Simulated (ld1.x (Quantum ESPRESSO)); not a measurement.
**Pseudopotential generation for gold: TM, PBE**

Aim: build the potential from the settings below, then test how well it stands in for the atom: other configurations, scattering, ghost states and the plane-wave cutoff that it needs.

The numbers are computed with ld1.x (Quantum ESPRESSO) 7.5 (PBE, scalar-relativistic, spin-unpolarised reference atom).

## 1. The design

The settings as typed:

| Item | Value |
| --- | --- |
| element | gold (Au, Z = 79) |
| type | norm-conserving Troullier–Martins (Kleinman–Bylander form) |
| frozen core | [Kr] 4d10 4f14 |
| valence charge | 19 |
| reference configuration | 5s2 5p6 5d10 6s0 6p0 (charge +1) |
| partial waves | 5s (bound): rc 1.25 bohr; 5p (bound): rc 1.65 bohr; 5d (bound): rc 1.45 bohr |
| local potential | the d channel |
| core correction | not asked for |

The outer shells as boxes (Hund's rule for the drawing; the calculation is spin-unpolarised):

```
[Kr] core
4d [↑↓][↑↓][↑↓][↑↓][↑↓]
4f [↑↓][↑↓][↑↓][↑↓][↑↓][↑↓][↑↓]
5s [↑↓]
5p [↑↓][↑↓][↑↓]
5d [↑↓][↑↓][↑↓][↑↓][↑↓]
6s [  ]
6p [  ][  ][  ]
```

An earlier all-electron run gives the scale for the radii.

All-electron outer shells of the reference configuration (PBE, scalar-relativistic, ld1.x):

```tsv
shell	level (eV)	outermost node (bohr)	outermost maximum (bohr)
4d	-334.36	0.20	0.41
5s	-116.88	0.48	0.84
4f	-89.58	–	0.37
5p	-68.34	0.52	0.96
5d	-15.33	0.56	1.21
6s	-13.21	1.11	2.24
6p	-6.71	1.31	3.06
```

## 2. The generation run

The input, Au.in:

```
 &input
   title='Au', zed=79., rel=1, dft='PBE', iswitch=3,
   config='[Xe] 4f14 5d10 6s0 6p0',
   nld=3, rlderiv=1.80, eminld=-11.0, emaxld=5.0, deld=0.04
 /
 &inputp
   pseudotype=2, tm=.true., lloc=2,
   nlcc=.false.,
   file_pseudopw='Au.UPF', file_wfcaegen='ae.wfc', file_wfcncgen='nc.wfc', file_beta='beta', file_chi='chi'
 /
3
5S  1  0   2.00   0.00  1.25  1.25  0.0
5P  2  1   6.00   0.00  1.65  1.65  0.0
5D  3  2  10.00   0.00  1.45  1.45  0.0
 &test
   configts(1)='5s2 5p6 5d10 6s0 6p0'
 /
```

On the command line:

```sh
ld1.x < Au.in > Au.out
```

What the program wrote to Au.out (without the banner and most projector matrices):

```text
     Program LD1 v.7.5
     --------------------------- All-electron run ----------------------------

     Au
     scalar relativistic calculation

     atomic number is 79.00
     dft =PBE   lsd =0 sic =0 latt =0  beta=0.20 tr2=1.0E-14
     Exchange-correlation= PBE
                           (   1   4   3   4   0   0   0)
     mesh =1279 r(mesh) = 100.03820 a.u. xmin = -7.00 dx = 0.01250
     1 Ry =  13.60569312 eV, c = 137.03599908

     n l     nl                  e(Ry)          e(Ha)          e(eV)
     1 0     1S 1( 2.00)     -5938.4762     -2969.2381    -80797.0841
     2 0     2S 1( 2.00)     -1048.2641      -524.1321    -14262.3597
     2 1     2P 1( 6.00)      -906.1551      -453.0776    -12328.8683
     3 0     3S 1( 2.00)      -247.8907      -123.9453     -3372.7244
     3 1     3P 1( 6.00)      -206.6805      -103.3402     -2812.0311
     4 0     4S 1( 2.00)       -54.2918       -27.1459      -738.6775
     4 1     4P 1( 6.00)       -40.7820       -20.3910      -554.8674
     3 2     3D 1(10.00)      -162.7070       -81.3535     -2213.7418
     5 0     5S 1( 2.00)        -8.5903        -4.2952      -116.8776
     5 1     5P 1( 6.00)        -5.0231        -2.5116       -68.3434
     4 2     4D 1(10.00)       -24.5747       -12.2873      -334.3554
     4 3     4F 1(14.00)        -6.5842        -3.2921       -89.5821
     5 2     5D 1(10.00)        -1.1266        -0.5633       -15.3279
     6 0     6S 1( 0.00)        -0.9710        -0.4855       -13.2112
     6 1     6P 1( 0.00)        -0.4933        -0.2467        -6.7121

     final scf error:  2.7E-15 reached in  32 iterations

     Etot =  -38023.059216 Ry,  -19011.529608 Ha, -517330.075284 eV

     Ekin =   42555.037056 Ry,   21277.518528 Ha,  578990.775021 eV
     Encl =  -94577.452851 Ry,  -47288.726425 Ha,-1286791.799840 eV
     Eh   =   14723.534594 Ry,    7361.767297 Ha,  200323.893372 eV
     Exc  =    -724.178015 Ry,    -362.089007 Ha,   -9852.943837 eV

     normalization and overlap integrals

     s(1S/1S) =  1.000000  <r> =   0.0169  <r2> =    0.0004  r(max) =   0.0104
     s(2S/2S) =  1.000000  <r> =   0.0711  <r2> =    0.0060  r(max) =   0.0604
     s(2P/2P) =  1.000000  <r> =   0.0642  <r2> =    0.0050  r(max) =   0.0501
     s(3S/3S) =  1.000000  <r> =   0.1838  <r2> =    0.0386  r(max) =   0.1704
     s(3P/3P) =  1.000000  <r> =   0.1851  <r2> =    0.0397  r(max) =   0.1683
     s(4S/4S) =  1.000000  <r> =   0.4070  <r2> =    0.1869  r(max) =   0.3841
     s(4P/4P) =  1.000000  <r> =   0.4335  <r2> =    0.2136  r(max) =   0.4038
     s(3D/3D) =  1.000000  <r> =   0.1677  <r2> =    0.0329  r(max) =   0.1378
     s(5S/5S) =  1.000000  <r> =   0.9275  <r2> =    0.9654  r(max) =   0.8441
     s(5P/5P) =  1.000000  <r> =   1.0737  <r2> =    1.3049  r(max) =   0.9565
     s(4D/4D) =  1.000000  <r> =   0.4584  <r2> =    0.2428  r(max) =   0.4088
     s(4F/4F) =  1.000000  <r> =   0.4987  <r2> =    0.3016  r(max) =   0.3746
     s(5D/5D) =  1.000000  <r> =   1.5751  <r2> =    2.9590  r(max) =   1.2129
     s(6S/6S) =  1.000000  <r> =   2.6436  <r2> =    7.9325  r(max) =   2.2379
     s(6P/6P) =  1.000000  <r> =   3.6529  <r2> =   15.2447  r(max) =   3.0589

     ------------------------ End of All-electron run ------------------------

     --------------------- Generating NC pseudopotential ---------------------

      Generating local pot.: lloc=2, matching radius rcloc =   1.4500

      Wfc   5S  rcut= 1.259  Using Troullier-Martins method

      Wfc   5P  rcut= 1.658  Using Troullier-Martins method

     ------------------- End of pseudopotential generation -------------------

     [... the all-electron block is printed once more ...]


     Computing logarithmic derivative in   1.79826
     Computing logarithmic derivative in   1.79826
     Computing the partial wave expansion
     R is outside the sphere for l=    0 j= 0.00
     R is outside the sphere for l=    1 j= 0.00
       no projector for channel:   2

     ---------------------- Testing the pseudopotential ----------------------

     Au
     scalar relativistic calculation

     atomic number is 79.00   valence charge is 19.00
     dft =PBE   lsd =0 sic =0 latt =0  beta=0.20 tr2=1.0E-14
     mesh =1279 r(mesh) = 100.03820 xmin = -7.00 dx = 0.01250

     n l     nl             e AE (Ry)        e PS (Ry)    De AE-PS (Ry)
     1 0     5S   1( 2.00)       -8.59035       -8.59037        0.00002
     2 1     5P   1( 6.00)       -5.02315       -5.02315        0.00000
     3 2     5D   1(10.00)       -1.12658       -1.12658        0.00000
     2 0     6S   1( 0.00)       -0.97100       -0.90909       -0.06191  !
     3 1     6P   1( 0.00)       -0.49333       -0.48406       -0.00927  !

     eps = 2.7E-15  iter = 17

     Etot =  -38023.059216 Ry,  -19011.529608 Ha, -517330.075284 eV
     Etotps =  -272.654649 Ry,    -136.327325 Ha,   -3709.655486 eV

     Ekin =      85.871969 Ry,      42.935985 Ha,    1168.347662 eV
     Encl =    -556.073539 Ry,    -278.036769 Ha,   -7565.765924 eV
     Ehrt =     221.628546 Ry,     110.814273 Ha,    3015.409986 eV
     Ecxc =     -24.963335 Ry,     -12.481668 Ha,    -339.643477 eV
     Epseu=       0.881709 Ry,       0.440855 Ha,      11.996268 eV

     ---------------------- End of pseudopotential test ----------------------
```

Wall time 1.7 s (1 thread of Neoverse-V2, shared host). (Generation and the later configuration tests together.)

All-electron and pseudo partial waves u(r) = r·R(r), from the program's wave files:

```
r (bohr)    5p AE   5p PS
   0.082   0.1057  0.0193
   0.165   0.3240  0.0768
   0.248  -0.2862  0.1683
   0.330  -0.6055  0.2855
   0.413  -0.4722  0.4228
   0.495  -0.1027  0.5668
   0.578   0.3128  0.7103
   0.660   0.6601  0.8392
   0.742   0.9086  0.9459
   0.825   1.0601  1.0239
   0.908   1.1272  1.0673
   0.990   1.1307  1.0751
   1.072   1.0910  1.0507
   1.155   1.0227  0.9988
   1.238   0.9386  0.9270
   1.320   0.8489  0.8444
   1.402   0.7586  0.7573
   1.485   0.6704  0.6702
   1.568   0.5880  0.5879
   1.650   0.5133  0.5133
   1.733   0.4450  0.4450
   1.815   0.3849  0.3849
   1.898   0.3312  0.3312
   1.980   0.2846  0.2846
   2.062   0.2440  0.2440
   2.145   0.2083  0.2083
```

## 3. Transferability test

The input, Au.test.in:

```
 &input
   title='Au', zed=79., rel=1, dft='PBE', iswitch=2,
   config='[Xe] 4f14 5d10 6s0 6p0'
 /
 &test
   file_pseudo='Au.UPF', nconf=8,
   configts(1)='5s2 5p6 5d10 6s0 6p0',
   configts(2)='5s2 5p6 5d10 6s1 6p0',
   configts(3)='5s2 5p6 5d9 6s0 6p0',
   configts(4)='5s2 5p6 5d8 6s0 6p0',
   configts(5)='5s2 5p6 5d10 6s0 6p1',
   configts(6)='5s2 5p6 5d9 6s1 6p0',
   configts(7)='5s2 5p6 5d9 6s2 6p0',
   configts(8)='5s2 5p6 5d9 6s1 6p1'
 /
```

On the command line:

```sh
ld1.x < Au.test.in > Au.test.out
```

Au.test.out, the pseudopotential blocks:

```text
     ---------------------- Testing the pseudopotential ----------------------

     Au
     scalar relativistic calculation

     atomic number is 79.00   valence charge is 19.00
     dft =PBE   lsd =0 sic =0 latt =0  beta=0.20 tr2=1.0E-14
     mesh =1279 r(mesh) = 100.03820 xmin = -7.00 dx = 0.01250

     n l     nl             e AE (Ry)        e PS (Ry)    De AE-PS (Ry)
     1 0     5S   1( 2.00)       -8.59035       -8.59037        0.00002
     2 1     5P   1( 6.00)       -5.02315       -5.02315        0.00000
     3 2     5D   1(10.00)       -1.12658       -1.12658        0.00000
     2 0     6S   1( 0.00)       -0.97100       -0.90909       -0.06191  !
     3 1     6P   1( 0.00)       -0.49333       -0.48406       -0.00927  !

     eps = 5.0E-15  iter = 16

     Etot =  -38023.059216 Ry,  -19011.529608 Ha, -517330.075284 eV
     Etotps =  -272.654649 Ry,    -136.327324 Ha,   -3709.655481 eV

     Ekin =      85.871970 Ry,      42.935985 Ha,    1168.347670 eV
     Encl =    -556.073539 Ry,    -278.036770 Ha,   -7565.765931 eV
     Ehrt =     221.628546 Ry,     110.814273 Ha,    3015.409989 eV
     Ecxc =     -24.963335 Ry,     -12.481668 Ha,    -339.643477 eV
     Epseu=       0.881709 Ry,       0.440855 Ha,      11.996268 eV

     ---------------------- End of pseudopotential test ----------------------

     ---------------------- Testing the pseudopotential ----------------------

     Au
     [...]
     n l     nl             e AE (Ry)        e PS (Ry)    De AE-PS (Ry)
     1 0     5S   1( 2.00)       -7.96492       -7.98752        0.02260  !
     2 1     5P   1( 6.00)       -4.39388       -4.41614        0.02226  !
     3 2     5D   1(10.00)       -0.50544       -0.52436        0.01892  !
     2 0     6S   1( 1.00)       -0.42349       -0.38470       -0.03880  !
     3 1     6P   1( 0.00)       -0.05661       -0.05945        0.00284

     eps = 3.0E-15  iter = 14

     Etot =  -38023.750736 Ry,  -19011.875368 Ha, -517339.483893 eV
     Etotps =  -273.296189 Ry,    -136.648095 Ha,   -3718.384085 eV
     dEtot_ae =      -0.691520 Ry
     dEtot_ps =      -0.641541 Ry,   Delta E=      -0.049979 Ry

     [...]
     ---------------------- End of pseudopotential test ----------------------

     ---------------------- Testing the pseudopotential ----------------------

     Au
     [...]
     n l     nl             e AE (Ry)        e PS (Ry)    De AE-PS (Ry)
     1 0     5S   1( 2.00)       -9.55530       -9.55481       -0.00049
     2 1     5P   1( 6.00)       -5.97514       -5.97503       -0.00011
     3 2     5D   1( 9.00)       -2.00902       -2.00896       -0.00006
     2 0     6S   1( 0.00)       -1.67262       -1.58949       -0.08313  !
     3 1     6P   1( 0.00)       -1.07406       -1.05704       -0.01702  !

     eps = 5.5E-15  iter = 15

     Etot =  -38021.500442 Ry,  -19010.750221 Ha, -517308.867094 eV
     Etotps =  -271.095695 Ry,    -135.547848 Ha,   -3688.444836 eV
     dEtot_ae =       1.558773 Ry
     dEtot_ps =       1.558954 Ry,   Delta E=      -0.000180 Ry

     [...]
     ---------------------- End of pseudopotential test ----------------------

     ---------------------- Testing the pseudopotential ----------------------

     Au
     [...]
     n l     nl             e AE (Ry)        e PS (Ry)    De AE-PS (Ry)
     1 0     5S   1( 2.00)      -10.63193      -10.63131       -0.00062
     2 1     5P   1( 6.00)       -7.03233       -7.03269        0.00036
     3 2     5D   1( 8.00)       -2.98610       -2.98614        0.00004
     2 0     6S   1( 0.00)       -2.44533       -2.33767       -0.10766  !
     3 1     6P   1( 0.00)       -1.73688       -1.71033       -0.02655  !

     eps = 5.1E-15  iter = 11

     Etot =  -38019.010518 Ry,  -19009.505259 Ha, -517274.989951 eV
     Etotps =  -268.605240 Ry,    -134.302620 Ha,   -3654.560464 eV
     dEtot_ae =       4.048697 Ry
     dEtot_ps =       4.049409 Ry,   Delta E=      -0.000712 Ry

     [...]
     ---------------------- End of pseudopotential test ----------------------

     ---------------------- Testing the pseudopotential ----------------------

     Au
     [...]
     n l     nl             e AE (Ry)        e PS (Ry)    De AE-PS (Ry)
     1 0     5S   1( 2.00)       -8.12620       -8.13283        0.00663  !
     2 1     5P   1( 6.00)       -4.55722       -4.56399        0.00677  !
     3 2     5D   1(10.00)       -0.66180       -0.66833        0.00653  !
     2 0     6S   1( 0.00)       -0.53951       -0.48915       -0.05036  !
     3 1     6P   1( 1.00)       -0.13377       -0.13170       -0.00208

     eps = 7.3E-15  iter = 18

     Etot =  -38023.364987 Ry,  -19011.682494 Ha, -517334.235523 eV
     Etotps =  -272.955157 Ry,    -136.477578 Ha,   -3713.744101 eV
     dEtot_ae =      -0.305772 Ry
     dEtot_ps =      -0.300508 Ry,   Delta E=      -0.005264 Ry

     [...]
     ---------------------- End of pseudopotential test ----------------------

     ---------------------- Testing the pseudopotential ----------------------

     Au
     [...]
     n l     nl             e AE (Ry)        e PS (Ry)    De AE-PS (Ry)
     1 0     5S   1( 2.00)       -8.82866       -8.85492        0.02626  !
     2 1     5P   1( 6.00)       -5.24728       -5.27298        0.02570  !
     3 2     5D   1( 9.00)       -1.29887       -1.32007        0.02119  !
     2 0     6S   1( 1.00)       -1.05448       -0.99657       -0.05791  !
     3 1     6P   1( 0.00)       -0.54241       -0.53995       -0.00245

     eps = 8.7E-15  iter =  8

     Etot =  -38022.859664 Ry,  -19011.429832 Ha, -517327.360245 eV
     Etotps =  -272.385149 Ry,    -136.192575 Ha,   -3705.988752 eV
     dEtot_ae =       0.199552 Ry
     dEtot_ps =       0.269500 Ry,   Delta E=      -0.069948 Ry

     [...]
     ---------------------- End of pseudopotential test ----------------------

     ---------------------- Testing the pseudopotential ----------------------

     Au
     [...]
     n l     nl             e AE (Ry)        e PS (Ry)    De AE-PS (Ry)
     1 0     5S   1( 2.00)       -8.17975       -8.22879        0.04904  !
     2 1     5P   1( 6.00)       -4.59597       -4.64410        0.04813  !
     3 2     5D   1( 9.00)       -0.65775       -0.69814        0.04038  !
     2 0     6S   1( 2.00)       -0.48970       -0.45469       -0.03501  !
     3 1     6P   1( 0.00)       -0.08110       -0.08867        0.00756  !

     eps = 6.8E-15  iter = 24

     Etot =  -38023.626286 Ry,  -19011.813143 Ha, -517337.790677 eV
     Etotps =  -273.105729 Ry,    -136.552865 Ha,   -3715.792744 eV
     dEtot_ae =      -0.567071 Ry
     dEtot_ps =      -0.451081 Ry,   Delta E=      -0.115990 Ry

     [...]
     ---------------------- End of pseudopotential test ----------------------

     ---------------------- Testing the pseudopotential ----------------------

     Au
     [...]
     n l     nl             e AE (Ry)        e PS (Ry)    De AE-PS (Ry)
     1 0     5S   1( 2.00)       -8.33706       -8.36738        0.03031  !
     2 1     5P   1( 6.00)       -4.75440       -4.78442        0.03002  !
     3 2     5D   1( 9.00)       -0.80785       -0.83339        0.02554  !
     2 0     6S   1( 1.00)       -0.59863       -0.55041       -0.04822  !
     3 1     6P   1( 1.00)       -0.15364       -0.15520        0.00157

     eps = 5.1E-15  iter = 18

     Etot =  -38023.199732 Ry,  -19011.599866 Ha, -517331.987110 eV
     Etotps =  -272.725124 Ry,    -136.362562 Ha,   -3710.614345 eV
     dEtot_ae =      -0.140517 Ry
     dEtot_ps =      -0.070475 Ry,   Delta E=      -0.070041 Ry

     [...]
     ---------------------- End of pseudopotential test ----------------------
```

Energies count from the reference configuration 5s2 5p6 5d10 6s0 6p0; the error is all-electron less pseudo.

| valence configuration | charge | ΔE all-electron (eV) | error AE − PS (meV) |
| --- | --- | --- | --- |
| 5s2 5p6 5d10 6s1 6p0 | 0 | -9.409 | -680 |
| 5s2 5p6 5d9 6s0 6p0 | +2 | 21.208 | -2.4 |
| 5s2 5p6 5d8 6s0 6p0 | +3 | 55.085 | -9.7 |
| 5s2 5p6 5d10 6s0 6p1 | 0 | -4.160 | -72 |
| 5s2 5p6 5d9 6s1 6p0 | +1 | 2.715 | -952 |
| 5s2 5p6 5d9 6s2 6p0 | 0 | -7.715 | -1578 |
| 5s2 5p6 5d9 6s1 6p1 | 0 | -1.912 | -953 |

## 4. Does it scatter like the atom?

Taken from the files of the generation run. The phase is arctan(r·u′/u) with u = r·R, unwrapped, with energies in Ry. A pole is an energy at which the radial function vanishes at the test radius. The pseudo phase is shifted by a multiple of π to meet the all-electron one at the reference energy. Levels narrower than the energy grid can be missing from the poles. The last column is the largest difference on the grid between −1 and +1 Ry.

| channel | radius (bohr) | reference (Ry) | poles AE | poles PS | window around the reference with phases within 0.05 rad (Ry) | largest difference near zero (rad) |
| --- | --- | --- | --- | --- | --- | --- |
| s | 1.80 | -8.59 | -8.31 | -8.31 | below -1.8 | 0.562 |
| p | 1.80 | -5.02 | -4.33 | -4.33 | below 1.0 | 0.047 |
| d | 1.80 | -1.13 | 0.90 | 0.89 | the whole range | 0.001 |

Phases (rad) along the scan:

| E (Ry) | s AE | s PS | p AE | p PS |
| --- | --- | --- | --- | --- |
| -11.00 | 1.342 | 1.343 | 1.370 | 1.371 |
| -10.52 | 1.323 | 1.325 | 1.362 | 1.363 |
| -10.04 | 1.293 | 1.294 | 1.354 | 1.355 |
| -9.56 | 1.228 | 1.230 | 1.343 | 1.344 |
| -9.08 | 0.954 | 0.959 | 1.331 | 1.332 |
| -8.60 | -1.334 | -1.334 | 1.315 | 1.317 |
| -8.12 | -1.630 | -1.629 | 1.296 | 1.298 |
| -7.64 | -1.699 | -1.697 | 1.269 | 1.271 |
| -7.16 | -1.734 | -1.731 | 1.229 | 1.232 |
| -6.68 | -1.758 | -1.755 | 1.162 | 1.165 |
| -6.20 | -1.778 | -1.774 | 1.018 | 1.023 |
| -5.72 | -1.797 | -1.792 | 0.514 | 0.523 |
| -5.24 | -1.816 | -1.810 | -0.965 | -0.964 |
| -4.76 | -1.836 | -1.829 | -1.440 | -1.440 |
| -4.28 | -1.859 | -1.849 | -1.582 | -1.580 |
| -3.80 | -1.885 | -1.871 | -1.652 | -1.649 |
| -3.32 | -1.915 | -1.897 | -1.697 | -1.694 |
| -2.84 | -1.952 | -1.928 | -1.732 | -1.728 |
| -2.36 | -1.998 | -1.965 | -1.762 | -1.756 |
| -1.88 | -2.059 | -2.011 | -1.791 | -1.783 |
| -1.40 | -2.142 | -2.071 | -1.821 | -1.810 |
| -0.92 | -2.260 | -2.151 | -1.852 | -1.839 |
| -0.44 | -2.439 | -2.261 | -1.889 | -1.871 |
| 0.04 | -2.713 | -2.419 | -1.932 | -1.908 |
| 0.52 | -3.107 | -2.652 | -1.986 | -1.954 |
| 1.00 | -3.543 | -2.981 | -2.058 | -2.010 |
| 1.48 | -3.891 | -3.370 | -2.155 | -2.085 |
| 1.96 | -4.122 | -3.722 | -2.298 | -2.189 |
| 2.44 | -4.273 | -3.981 | -2.516 | -2.339 |
| 2.92 | -4.375 | -4.157 | -2.849 | -2.566 |
| 3.40 | -4.448 | -4.279 | -3.285 | -2.903 |
| 3.88 | -4.503 | -4.365 | -3.698 | -3.325 |
| 4.36 | -4.545 | -4.429 | -3.992 | -3.713 |
| 4.84 | -4.579 | -4.479 | -4.181 | -3.991 |

## 5. Plane-wave convergence, by spherical Bessel functions

A separate test, outside the generator: the pseudo-atom's Hamiltonian at the reference potential is diagonalised in spherical Bessel functions j_l(qr) that vanish at 20 bohr, with q² up to the cutoff.

All-electron valence levels (Ry): 5s -8.5904, 6s -0.9710, 5p -5.0232, 6p -0.4933, 5d -1.1266. The lowest levels of each channel (Ry) by cutoff; the last column sums, over occupied levels, occupation times the distance from the level at 400 Ry. A positive value at high cutoff is not a bound level.

```csv
cutoff (Ry),s #1,s #2,p #1,p #2,d #1,f #1,Σ f·Δε (mRy)
8,-6.2912,-0.5493,-3.4102,-0.3765,-0.4407,-0.0482,21135.3
15,-7.1480,-0.6678,-4.7491,-0.4653,-0.7770,-0.0482,8024.9
21,-7.8697,-0.7694,-4.9738,-0.4809,-1.0019,-0.0483,2985.0
35,-8.4544,-0.8764,-5.0190,-0.4837,-1.1195,-0.0483,368.1
50,-8.5547,-0.9013,-5.0222,-0.4840,-1.1261,-0.0483,82.1
60,-8.5556,-0.9016,-5.0230,-0.4840,-1.1262,-0.0483,74.3
90,-8.5820,-0.9070,-5.0231,-0.4841,-1.1266,-0.0483,17.0
100,-8.5866,-0.9081,-5.0232,-0.4841,-1.1266,-0.0483,7.6
120,-8.5889,-0.9088,-5.0232,-0.4841,-1.1266,-0.0483,2.9
160,-8.5897,-0.9089,-5.0232,-0.4841,-1.1266,-0.0483,1.3
180,-8.5902,-0.9091,-5.0232,-0.4841,-1.1266,-0.0483,0.3
230,-8.5903,-0.9091,-5.0232,-0.4841,-1.1266,-0.0483,0.1
400,-8.5904,-0.9091,-5.0232,-0.4841,-1.1266,-0.0483,0.0
```

The sum stays within 10 mRy from 100 Ry and within 1 mRy from 180 Ry. The sum leaves out empty levels, which can need more. Ghost test: no level below the all-electron spectrum of its channel (s, p, d, f tested).

## 6. Summary of results

```
                                                quantity                               value
               cutoffs for 10 and 1 mRy, occupied levels                   100 Ry and 180 Ry
                                            bound ghosts                          none found
                            largest test error (AE − PS)  -1578 meV, for 5s2 5p6 5d9 6s2 6p0
largest phase difference near zero energy, channels read                           0.562 rad
```

In words: The worst unpolarised test, 5s2 5p6 5d9 6s2 6p0, is off by 1578 meV on 7.7 eV; by total energies transferability rates as poor. By its cutoff, 100 Ry for the looser tolerance, it is hard. The slowest occupied level is 5s: taken alone it needs 160 Ry to come within 1 mRy, against 50 Ry for 5p. It is free of bound ghosts as far as tested. Of the channels read, s scatters worst near zero energy, by up to 0.56 rad. All of this concerns the isolated atom, not yet a solid.
